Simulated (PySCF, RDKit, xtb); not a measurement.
# Solving C2HGaS, step by step, part 2 of 4

Given the formula C2HGaS and nothing else, which arrangement of the atoms is the most stable in the gas at 298.15 K, and what are its properties?

xtb, the unnamed code and PySCF; isolated molecules. Earlier steps stand in the parts before.

## 6. Relaxing the best candidates

3 candidates are relaxed at PBE0-D3(BJ)/def2-SVP (chosen among the lowest in one piece). The first, c697ar:

File geometry.xyz:

```xyz
5
C2HGaS
C     -1.620106     0.560375    -0.594836
C     -2.105409     1.709461    -0.396982
Ga    -0.147915     2.026235    -1.554010
S     -2.121493     3.349474    -0.506255
H     -1.599471    -0.517387    -0.527292
```

File run.py:

```python
# [CH]1=[C]2[S][Ga]12
from pyscf import gto, dft
from pyscf.geomopt.geometric_solver import kernel as optimise

mol = gto.M(
    atom='geometry.xyz',
    verbose=3,
    max_memory=3720,
    basis='def2-svp',
)

mf = dft.RKS(mol, xc='pbe0')
mf = mf.density_fit(auxbasis='def2-universal-jkfit')
mf.grids.level = 3
mf.conv_tol = 1e-09
mf.disp = 'd3bj'
mf.max_cycle = 100
converged, mol_eq = optimise(mf, maxsteps=120, convergence_set='GAU')
print('converged:', converged)
print(mol_eq.tostring())

mf.reset(mol_eq)
mol = mol_eq
mf.kernel()
if not mf.converged:
    mf = mf.newton().run(mf.mo_coeff, mf.mo_occ)
e_tot = mf.e_tot
print('E(%s) = %.9f' % ('PBE0', e_tot))
```

Started as:

```bash
$ OMP_NUM_THREADS=2 python run.py
```

The log of the run:

```text
#|     Arguments passed to driver run_optimizer():      |#
convergence_set           GAU
maxiter                   120
----------------------------------------------------------
Custom engine selected.
Bonds will be generated from interatomic distances less than 1.20 times sum of covalent radii
15 internal coordinates being used (instead of 15 Cartesians)
Internal coordinate system (atoms numbered from 1):
Distance 1-2
Distance 1-3
Distance 1-5
Distance 2-3
Distance 2-4
Distance 3-4
Angle 2-1-5
Angle 3-1-5
Angle 1-2-4
Angle 3-2-4
Angle 1-3-4
Angle 2-3-4
Angle 2-4-3
Out-of-Plane 1-2-3-5
Out-of-Plane 2-1-3-4
Out-of-Plane 3-1-2-4
Dihedral 3-1-2-4
Dihedral 5-1-2-3
Dihedral 5-1-2-4
Dihedral 2-1-3-4
Dihedral 5-1-3-2
Dihedral 5-1-3-4
Dihedral 1-2-3-4
Dihedral 4-2-3-1
Dihedral 1-2-4-3
Dihedral 1-3-4-2
Translation-X 1-5
Translation-Y 1-5
Translation-Z 1-5
Rotation-A 1-5
Rotation-B 1-5
Rotation-C 1-5
> ===== Optimization Info: ====
> Job type: Energy minimization
> Maximum number of optimization cycles: 120
> Initial / maximum trust radius (Angstrom): 0.100 / 0.300
> Convergence Criteria:
> Will converge when all 5 criteria are reached:
>  |Delta-E| < 1.00e-06
>  RMS-Grad  < 3.00e-04
>  Max-Grad  < 4.50e-04
>  RMS-Disp  < 1.20e-03
>  Max-Disp  < 1.80e-03
> === End Optimization Info ===

Geometry optimization cycle 1
Cartesian coordinates (Angstrom)
 Atom        New coordinates             dX        dY        dZ
   C  -1.620106   0.560375  -0.594836    0.000000  0.000000  0.000000
   C  -2.105409   1.709461  -0.396982    0.000000 -0.000000  0.000000
  Ga  -0.147915   2.026235  -1.554010    0.000000  0.000000  0.000000
   S  -2.121493   3.349474  -0.506255    0.000000  0.000000  0.000000
   H  -1.599471  -0.517387  -0.527292    0.000000  0.000000  0.000000

WARN: Mole.unit (angstrom) is changed to Bohr

converged SCF energy = -2398.9136005064
--------------- DFRKS_Scanner gradients ---------------
         x                y                z
0 C     0.0061188616    -0.0064194563    -0.0031105033
1 C    -0.0038434657     0.0074898927     0.0016702915
2 Ga    -0.0025068831    -0.0015410208     0.0015613594
3 S     0.0005210823     0.0009146190    -0.0003433559
4 H    -0.0002838319    -0.0004601805     0.0002225820
----------------------------------------------
cycle 1: E = -2398.91360051  dE = -2398.91  norm(grad) = 0.0132155
Step    0 : Gradient = 5.910e-03/9.398e-03 (rms/max) Energy = -2398.9136005064
Hessian Eigenvalues: 2.33310e-02 2.88068e-02 5.00000e-02 ... 3.59854e-01 4.10168e-01 7.50849e-01

Geometry optimization cycle 2
Cartesian coordinates (Angstrom)
 Atom        New coordinates             dX        dY        dZ
   C  -1.623876   0.560308  -0.592532   -0.003770 -0.000067  0.002304
   C  -2.102526   1.706063  -0.398428    0.002883 -0.003398 -0.001446
  Ga  -0.142140   2.033943  -1.557928    0.005775  0.007708 -0.003918
   S  -2.122605   3.345468  -0.505606   -0.001112 -0.004006  0.000649
   H  -1.603552  -0.516770  -0.524899   -0.004081  0.000617  0.002393
converged SCF energy = -2398.91374072327
--------------- DFRKS_Scanner gradients ---------------
         x                y                z
0 C     0.0031371531     0.0013008151    -0.0019415962
1 C    -0.0013437186     0.0007326494     0.0007179152
2 Ga    -0.0016044559    -0.0014748076     0.0010339899
3 S     0.0003741171    -0.0004784642    -0.0001632889
4 H    -0.0005574836    -0.0000963433     0.0003514011
----------------------------------------------
cycle 2: E = -2398.91374072  dE = -0.000140217  norm(grad) = 0.00498187
Step    1 : Displace = 6.159e-03/1.022e-02 (rms/max) Trust = 1.000e-01 (=) Grad = 2.228e-03/3.912e-03 (rms/max) E (change) = -2398.9137407233 (-1.402e-04) Quality = 1.424
Hessian Eigenvalues: 2.33270e-02 2.88060e-02 3.97633e-02 ... 3.59917e-01 4.18675e-01 9.80311e-01

Geometry optimization cycle 3
Cartesian coordinates (Angstrom)
 Atom        New coordinates             dX        dY        dZ
   C  -1.632669   0.554645  -0.586762   -0.008792 -0.005663  0.005770
   C  -2.096401   1.702903  -0.401776    0.006125 -0.003160 -0.003348
  Ga  -0.133106   2.051976  -1.564454    0.009034  0.018033 -0.006526
   S  -2.123477   3.343296  -0.505498   -0.000872 -0.002172  0.000108
   H  -1.609761  -0.521764  -0.520772   -0.006209 -0.004995  0.004127
converged SCF energy = -2398.91388227601
--------------- DFRKS_Scanner gradients ---------------
         x                y                z
0 C     0.0010999500     0.0047679414    -0.0010099322
1 C     0.0001781762    -0.0027860223     0.0001023607
2 Ga    -0.0002795574    -0.0011730608     0.0002448014
3 S    -0.0002100747    -0.0009563103     0.0001991625
4 H    -0.0007826431     0.0001315900     0.0004581428
----------------------------------------------
cycle 3: E = -2398.91388228  dE = -0.000141553  norm(grad) = 0.00600995
Step    2 : Displace = 1.212e-02/2.063e-02 (rms/max) Trust = 1.414e-01 (+) Grad = 2.688e-03/4.996e-03 (rms/max) E (change) = -2398.9138822760 (-1.416e-04) Quality = 1.485
Hessian Eigenvalues: 1.69097e-02 2.33461e-02 2.88074e-02 ... 3.60071e-01 4.18705e-01 1.18240e+00

Geometry optimization cycle 4
Cartesian coordinates (Angstrom)
 Atom        New coordinates             dX        dY        dZ
   C  -1.646907   0.544043  -0.577313   -0.014239 -0.010601  0.009449
   C  -2.088068   1.700127  -0.406409    0.008333 -0.002776 -0.004633
  Ga  -0.123961   2.079131  -1.571600    0.009146  0.027155 -0.007146
   S  -2.122046   3.343035  -0.507005    0.001431 -0.000261 -0.001507
   H  -1.615687  -0.531799  -0.516320   -0.005926 -0.010034  0.004452
converged SCF energy = -2398.91401402311
--------------- DFRKS_Scanner gradients ---------------
         x                y                z
0 C     0.0002638140     0.0039224462    -0.0004570779
1 C     0.0006252640    -0.0025693805    -0.0001616369
2 Ga     0.0010113457    -0.0008309397    -0.0005274822
3 S    -0.0010522284    -0.0006869423     0.0006547060
4 H    -0.0008416756     0.0001502817     0.0004814196
----------------------------------------------
cycle 4: E = -2398.91401402  dE = -0.000131747  norm(grad) = 0.00525784
Step    3 : Displace = 1.748e-02/2.834e-02 (rms/max) Trust = 2.000e-01 (+) Grad = 2.351e-03/3.958e-03 (rms/max) E (change) = -2398.9140140231 (-1.317e-04) Quality = 1.406
Hessian Eigenvalues: 1.01382e-02 2.33388e-02 2.88070e-02 ... 3.60056e-01 4.16421e-01 1.09419e+00

Geometry optimization cycle 5
Cartesian coordinates (Angstrom)
 Atom        New coordinates             dX        dY        dZ
   C  -1.661604   0.533641  -0.567609   -0.014697 -0.010403  0.009705
   C  -2.081687   1.697995  -0.409894    0.006381 -0.002132 -0.003485
  Ga  -0.120520   2.104525  -1.575171    0.003440  0.025394 -0.003571
   S  -2.116856   3.343890  -0.510514    0.005191  0.000855 -0.003509
   H  -1.617487  -0.541702  -0.514246   -0.001800 -0.009903  0.002074
converged SCF energy = -2398.91410359853
--------------- DFRKS_Scanner gradients ---------------
         x                y                z
0 C     0.0003197831     0.0011215016    -0.0002760807
1 C     0.0004979833    -0.0003121227    -0.0002486237
2 Ga     0.0013840556    -0.0006421148    -0.0007568753
3 S    -0.0015003291    -0.0002297708     0.0008725023
4 H    -0.0006936583     0.0000504094     0.0003956498
----------------------------------------------
cycle 5: E = -2398.9141036  dE = -8.95754e-05  norm(grad) = 0.00290681
Step    4 : Displace = 1.601e-02/2.422e-02 (rms/max) Trust = 2.828e-01 (+) Grad = 1.300e-03/1.751e-03 (rms/max) E (change) = -2398.9141035985 (-8.958e-05) Quality = 1.506
Hessian Eigenvalues: 5.85330e-03 2.33365e-02 2.88068e-02 ... 3.60072e-01 4.09246e-01 1.07708e+00

Geometry optimization cycle 6
Cartesian coordinates (Angstrom)
 Atom        New coordinates             dX        dY        dZ
   C  -1.681704   0.521038  -0.554486   -0.020100 -0.012603  0.013122
   C  -2.075629   1.694405  -0.412973    0.006058 -0.003590 -0.003079
  Ga  -0.121038   2.136886  -1.576674   -0.000518  0.032361 -0.001503
   S  -2.105954   3.344629  -0.517119    0.010901  0.000739 -0.006605
   H  -1.616233  -0.553184  -0.513707    0.001254 -0.011482  0.000539
converged SCF energy = -2398.91418911008
--------------- DFRKS_Scanner gradients ---------------
         x                y                z
0 C     0.0002902970    -0.0014325700    -0.0000603864
1 C     0.0005421330     0.0017705791    -0.0004268993
2 Ga     0.0009765390    -0.0004714055    -0.0005333115
3 S    -0.0014436824     0.0001766228     0.0008034963
4 H    -0.0003559210    -0.0000513119     0.0002007043
----------------------------------------------
cycle 6: E = -2398.91418911  dE = -8.55116e-05  norm(grad) = 0.00318468
Step    5 : Displace = 2.058e-02/2.963e-02 (rms/max) Trust = 3.000e-01 (+) Grad = 1.424e-03/1.900e-03 (rms/max) E (change) = -2398.9141891101 (-8.551e-05) Quality = 1.425
Hessian Eigenvalues: 4.21348e-03 2.33350e-02 2.88064e-02 ... 3.60110e-01 4.05349e-01 1.15208e+00

Geometry optimization cycle 7
Cartesian coordinates (Angstrom)
 Atom        New coordinates             dX        dY        dZ
   C  -1.697656   0.512386  -0.544191   -0.015952 -0.008652  0.010295
   C  -2.073412   1.690556  -0.413723    0.002217 -0.003849 -0.000750
  Ga  -0.124214   2.161397  -1.575958   -0.003176  0.024511  0.000716
   S  -2.094721   3.344333  -0.523396    0.011233 -0.000296 -0.006277
   H  -1.612988  -0.560373  -0.514739    0.003245 -0.007189 -0.001032
converged SCF energy = -2398.91422885041
--------------- DFRKS_Scanner gradients ---------------
         x                y                z
0 C    -0.0000888811    -0.0016977754     0.0001857977
1 C     0.0007543031     0.0017535277    -0.0005521484
2 Ga     0.0001502641    -0.0002582595    -0.0000709199
3 S    -0.0008018615     0.0002301058     0.0004270010
4 H    -0.0000035493    -0.0000318969    -0.0000075398
----------------------------------------------
cycle 7: E = -2398.91422885  dE = -3.97403e-05  norm(grad) = 0.00280129
Step    6 : Displace = 1.598e-02/2.209e-02 (rms/max) Trust = 3.000e-01 (=) Grad = 1.253e-03/1.987e-03 (rms/max) E (change) = -2398.9142288504 (-3.974e-05) Quality = 1.192
Hessian Eigenvalues: 5.03728e-03 2.33332e-02 2.88052e-02 ... 3.60087e-01 4.03875e-01 1.13235e+00

Geometry optimization cycle 8
Cartesian coordinates (Angstrom)
 Atom        New coordinates             dX        dY        dZ
   C  -1.698487   0.512831  -0.543690   -0.000830  0.000445  0.000501
   C  -2.076093   1.689844  -0.411941   -0.002682 -0.000712  0.001782
  Ga  -0.126290   2.161989  -1.574486   -0.002075  0.000592  0.001473
   S  -2.092133   3.343921  -0.524414    0.002589 -0.000412 -0.001018
   H  -1.610805  -0.559749  -0.516081    0.002183  0.000624 -0.001341
converged SCF energy = -2398.91424051313
--------------- DFRKS_Scanner gradients ---------------
         x                y                z
0 C    -0.0002028501    -0.0008894458     0.0001928038
1 C     0.0005799509     0.0010509058    -0.0004033003
2 Ga    -0.0000265436    -0.0001646454     0.0000239676
3 S    -0.0004225509     0.0000424866     0.0002240234
4 H     0.0000827802    -0.0000434462    -0.0000554249
----------------------------------------------
cycle 8: E = -2398.91424051  dE = -1.16627e-05  norm(grad) = 0.00165637
Step    7 : Displace = 2.540e-03/3.521e-03 (rms/max) Trust = 3.000e-01 (=) Grad = 7.408e-04/1.266e-03 (rms/max) E (change) = -2398.9142405131 (-1.166e-05) Quality = 1.537
Hessian Eigenvalues: 5.30399e-03 2.33207e-02 2.87865e-02 ... 3.60161e-01 4.02599e-01 1.06000e+00

Geometry optimization cycle 9
Cartesian coordinates (Angstrom)
 Atom        New coordinates             dX        dY        dZ
   C  -1.695011   0.515958  -0.545939    0.003476  0.003127 -0.002250
   C  -2.081324   1.689685  -0.408587   -0.005231 -0.000159  0.003354
  Ga  -0.128890   2.156267  -1.572080   -0.002600 -0.005722  0.002406
   S  -2.091368   3.343457  -0.523911    0.000765 -0.000465  0.000504
   H  -1.608325  -0.556759  -0.517907    0.002479  0.002989 -0.001826
converged SCF energy = -2398.91424777338
--------------- DFRKS_Scanner gradients ---------------
         x                y                z
0 C    -0.0001790355     0.0001847191     0.0000993172
1 C     0.0001544668     0.0000105349    -0.0000873258
2 Ga    -0.0000307165    -0.0000876891     0.0000197420
3 S    -0.0000295276    -0.0001268070     0.0000145113
4 H     0.0000962141     0.0000142001    -0.0000640213
----------------------------------------------
cycle 9: E = -2398.91424777  dE = -7.26025e-06  norm(grad) = 0.000383899
Step    8 : Displace = 5.057e-03/6.726e-03 (rms/max) Trust = 3.000e-01 (=) Grad = 1.717e-04/2.758e-04 (rms/max) E (change) = -2398.9142477734 (-7.260e-06) Quality = 1.034
Hessian Eigenvalues: 5.28718e-03 2.33095e-02 2.87767e-02 ... 3.60166e-01 4.01273e-01 1.08281e+00

Geometry optimization cycle 10
Cartesian coordinates (Angstrom)
 Atom        New coordinates             dX        dY        dZ
   C  -1.694671   0.515978  -0.546106    0.000340  0.000020 -0.000167
   C  -2.081667   1.689516  -0.408236   -0.000342 -0.000169  0.000351
  Ga  -0.129083   2.156720  -1.571774   -0.000194  0.000453  0.000306
   S  -2.091648   3.343438  -0.523417   -0.000280 -0.000019  0.000494
   H  -1.608509  -0.556791  -0.517840   -0.000184 -0.000031  0.000067
converged SCF energy = -2398.91424804249
--------------- DFRKS_Scanner gradients ---------------
         x                y                z
0 C    -0.0001132384     0.0000991981     0.0000673467
1 C     0.0000851171    -0.0000114168    -0.0000470287
2 Ga    -0.0000192474    -0.0000739332     0.0000119542
3 S    -0.0000176934    -0.0000335594     0.0000017637
4 H     0.0000764502     0.0000147605    -0.0000518757
----------------------------------------------
cycle 10: E = -2398.91424804  dE = -2.69109e-07  norm(grad) = 0.000230133
Step    9 : Displace = 2.718e-04/4.439e-04 (rms/max) Trust = 3.000e-01 (=) Grad = 1.029e-04/1.649e-04 (rms/max) E (change) = -2398.9142480425 (-2.691e-07) Quality = 1.488
Hessian Eigenvalues: 5.28718e-03 2.33095e-02 2.87767e-02 ... 3.60166e-01 4.01273e-01 1.08281e+00
Converged! =D

converged: True
C          -1.69467053        0.51597833       -0.54610631
C          -2.08166653        1.68951560       -0.40823605
Ga         -0.12908320        2.15672038       -1.57177428
S          -2.09164753        3.34343793       -0.52341678
H          -1.60850914       -0.55679085       -0.51783985
converged SCF energy = -2398.91424804259
E(PBE0) = -2398.914248043
```

It took 41 s on 2 threads of Arm Neoverse V1, shared host; peak memory 0.87 GiB.

Energy change by step (eV): 0.0000, -0.0038, -0.0077, -0.0113, -0.0137, -0.0160, -0.0171, -0.0174, -0.0176, -0.0176.

After the run. Bond lengths: C1–C2 1.243 Å, C2–S4 1.658 Å, Ga3–S4 2.522 Å, C1–H5 1.077 Å. Angles: C1–C2–S4 159.3°, C2–S4–Ga3 63.6°, C2–C1–H5 164.3°.

## 7. The relaxed candidates

In the column r2SCAN-D4/def2-SVP, labels ending in r are relaxed at that level and the others are single points on GFN2-xTB geometries, so part of their difference is relaxation.

```
 label     spin  r2SCAN-D4/def2-SVP (kcal/mol)  PBE0-D3(BJ)/def2-SVP, relaxed (kcal/mol)  time                              note
c697ar  singlet                           -3.4                                       0.0  41 s  rearranged to [CH][C]1[S][Ga]1 ‡
 c267a  singlet                            0.0                                       0.0  35 s            same minimum as c697ar
 c457a  singlet                            4.1                                       4.2  23 s
```

‡ marks the bonded skeleton alone, with all bonds drawn single: no Lewis structure was assigned that passes a check against the bond lengths.

c697ar: Bond lengths: C1–C2 1.243 Å, C2–S4 1.658 Å, Ga3–S4 2.522 Å, C1–H5 1.077 Å. Angles: C1–C2–S4 159.3°, C2–S4–Ga3 63.6°, C2–C1–H5 164.3°.

c267a: Bond lengths: C1–C2 1.242 Å, C1–S4 1.659 Å, Ga3–S4 2.516 Å, C2–H5 1.077 Å. Angles: C2–C1–S4 159.8°, C1–S4–Ga3 63.8°, C1–C2–H5 164.8°.

c457a: Bond lengths: C1–C2 1.218 Å, C2–Ga3 1.868 Å, Ga3–S4 2.006 Å, C1–H5 1.077 Å. Angles: C1–C2–Ga3 179.9°, C2–Ga3–S4 180.0°, C2–C1–H5 180.0°.

## 8. Are they minima? Harmonic frequencies

The lowest few go on as finalists. In this search the thermal terms come from GFN2-xTB at its own nearest minimum. The first, c697ar:

File start.xyz:

```xyz
5
c697ar
C     -1.694671     0.515978    -0.546106
C     -2.081667     1.689516    -0.408236
Ga    -0.129083     2.156720    -1.571774
S     -2.091648     3.343438    -0.523417
H     -1.608509    -0.556791    -0.517840
```

Started as:

```bash
$ xtb start.xyz --gfn 2 --ohess tight
```

The log of the run (excerpt; [...] marks lines left out):

```text
[...]
         ::                     SUMMARY                     ::
         :::::::::::::::::::::::::::::::::::::::::::::::::::::
         :: total energy              -9.196689167150 Eh    ::
         :: gradient norm              0.000194819451 Eh/a0 ::
         :: HOMO-LUMO gap              3.986505391059 eV    ::
         ::.................................................::
         :: SCC energy                -9.335199061843 Eh    ::
         :: -> isotropic ES            0.014615533447 Eh    ::
         :: -> anisotropic ES          0.004039874183 Eh    ::
         :: -> anisotropic XC          0.006567542851 Eh    ::
         :: -> dispersion             -0.003652235579 Eh    ::
         :: repulsion energy           0.138509894692 Eh    ::
         :: add. restraining           0.000000000000 Eh    ::
         :: total charge               0.000000000000 e     ::
         :::::::::::::::::::::::::::::::::::::::::::::::::::::
[...]
          | TOTAL ENERGY               -9.196689167148 Eh   |
          | TOTAL ENTHALPY             -9.171676824162 Eh   |
          | TOTAL FREE ENERGY          -9.208051541388 Eh   |
          | GRADIENT NORM               0.000195019051 Eh/α |
[...]
```

## 9. Thermal terms of the finalists

As xtb prints them, at 298.15 K, with its own treatment of low modes:

```
 label              SMILES     spin  lowest mode (cm⁻¹)  zero-point (kcal/mol)  G − E (kcal/mol)
c697ar  [CH][C]1[S][Ga]1 ‡  singlet                  78                   11.7              -7.1
 c457a    [CH][C][Ga][S] ‡  singlet                  66                   11.7              -6.1
```

‡ marks the bonded skeleton alone, with all bonds drawn single: no Lewis structure was assigned that passes a check against the bond lengths.

## 10. The final energy

Each finalist gets a single point at CCSD(T)/def2-SVP + MP2/def2-TZVPP - MP2/def2-SVP.

c697ar, CCSD(T)/def2-SVP:

File job.py:

```python
from pyscf import gto, scf, cc

mol = gto.M(
    atom=[
    ('C', (-1.694671, 0.515978, -0.546106)),
    ('C', (-2.081667, 1.689516, -0.408236)),
    ('Ga', (-0.129083, 2.156720, -1.571774)),
    ('S', (-2.091648, 3.343438, -0.523417)),
    ('H', (-1.608509, -0.556791, -0.517840)),
],
    verbose=3,
    spin=0,
    charge=0,
    basis='def2-svp',
    max_memory=3720,
)

mf = scf.RHF(mol)
mf.max_cycle = 100
mf.conv_tol = 1e-09
mf.kernel()
if not mf.converged:
    mf = mf.newton().run(mf.mo_coeff, mf.mo_occ)

mycc = cc.CCSD(mf, frozen=16)
mycc.kernel()
e_t = mycc.ccsd_t()
etot = mycc.e_tot + e_t
print(f'total energy: {etot:.8f} hartree')
```

Started as:

```bash
$ OMP_NUM_THREADS=2 python job.py
```

The log of the run:

```text
converged SCF energy = -2396.62065405093
E(CCSD) = -2397.210226135263  E_corr = -0.5895720843333232
CCSD(T) correction = -0.0283228362682701
total energy: -2397.23854897 hartree
```

It took 12 s on 2 threads of Arm Neoverse V1, shared host; peak memory 0.34 GiB.

## 11. c697ar at MP2/def2-TZVPP

Changes to start.xyz since step 8:

```diff
@@ -1,3 +1,3 @@
 5
-c697ar
+
 C     -1.694671     0.515978    -0.546106
```

File calc.py:

```python
from pyscf import gto, scf, mp

molecule = gto.M(
    atom='start.xyz',
    basis='def2-tzvpp',
    verbose=3,
    max_memory=3720,
)

mf = scf.RHF(molecule)
mf.max_cycle = 100
mf.conv_tol = 1e-09
mf.kernel()
if not mf.converged:
    mf = mf.newton().run(mf.mo_coeff, mf.mo_occ)

pt = mp.MP2(mf, frozen=16).run()
etot = pt.e_tot
print(f'total energy: {etot:.8f} hartree')
```

Started as:

```bash
$ OMP_NUM_THREADS=2 python calc.py
```

The log of the run:

```text
converged SCF energy = -2397.0994602746
E(RMP2) = -2397.78427430594  E_corr = -0.684814031336602
E(SCS-RMP2) = -2397.75737591411  E_corr = -0.657915639507482
total energy: -2397.78427431 hartree
```

Run time: 8.7 s. Hardware: 2 threads of Arm Neoverse V1, shared host; peak memory 1.1 GiB.

## 12. c457a at CCSD(T)/def2-SVP

File input.py:

```python
from pyscf import gto, scf, cc

mol = gto.Mole()
mol.atom = '''
C       -0.154544       0.320527      -0.614051
C       -1.144191       1.026151      -0.689689
Ga      -2.663817       2.106580      -0.804089
S       -4.296171       3.265895      -0.926297
H        0.720866      -0.303128      -0.547578
'''
mol.max_memory = 3720
mol.basis = 'def2-svp'
mol.verbose = 3
mol.spin = 0
mol.build()

calc0 = scf.RHF(mol)
calc0.max_cycle = 100
calc0.conv_tol = 1e-09
calc0.kernel()
if not calc0.converged:
    calc0 = calc0.newton().run(calc0.mo_coeff, calc0.mo_occ)

mycc = cc.CCSD(calc0, frozen=16)
mycc.kernel()
e_t = mycc.ccsd_t()
etot = mycc.e_tot + e_t
print('E = %.10f Eh' % etot)
```

Started as:

```bash
$ OMP_NUM_THREADS=2 python input.py
```

The log of the run:

```text
converged SCF energy = -2396.63385194189
E(CCSD) = -2397.217624970845  E_corr = -0.5837730289528796
CCSD(T) correction = -0.0275157285475104
E = -2397.2451406994 Eh
```

Run time: 12 s. Hardware: 2 threads of Arm Neoverse V1, shared host; peak memory 0.33 GiB.

[end of part 2 of 4]
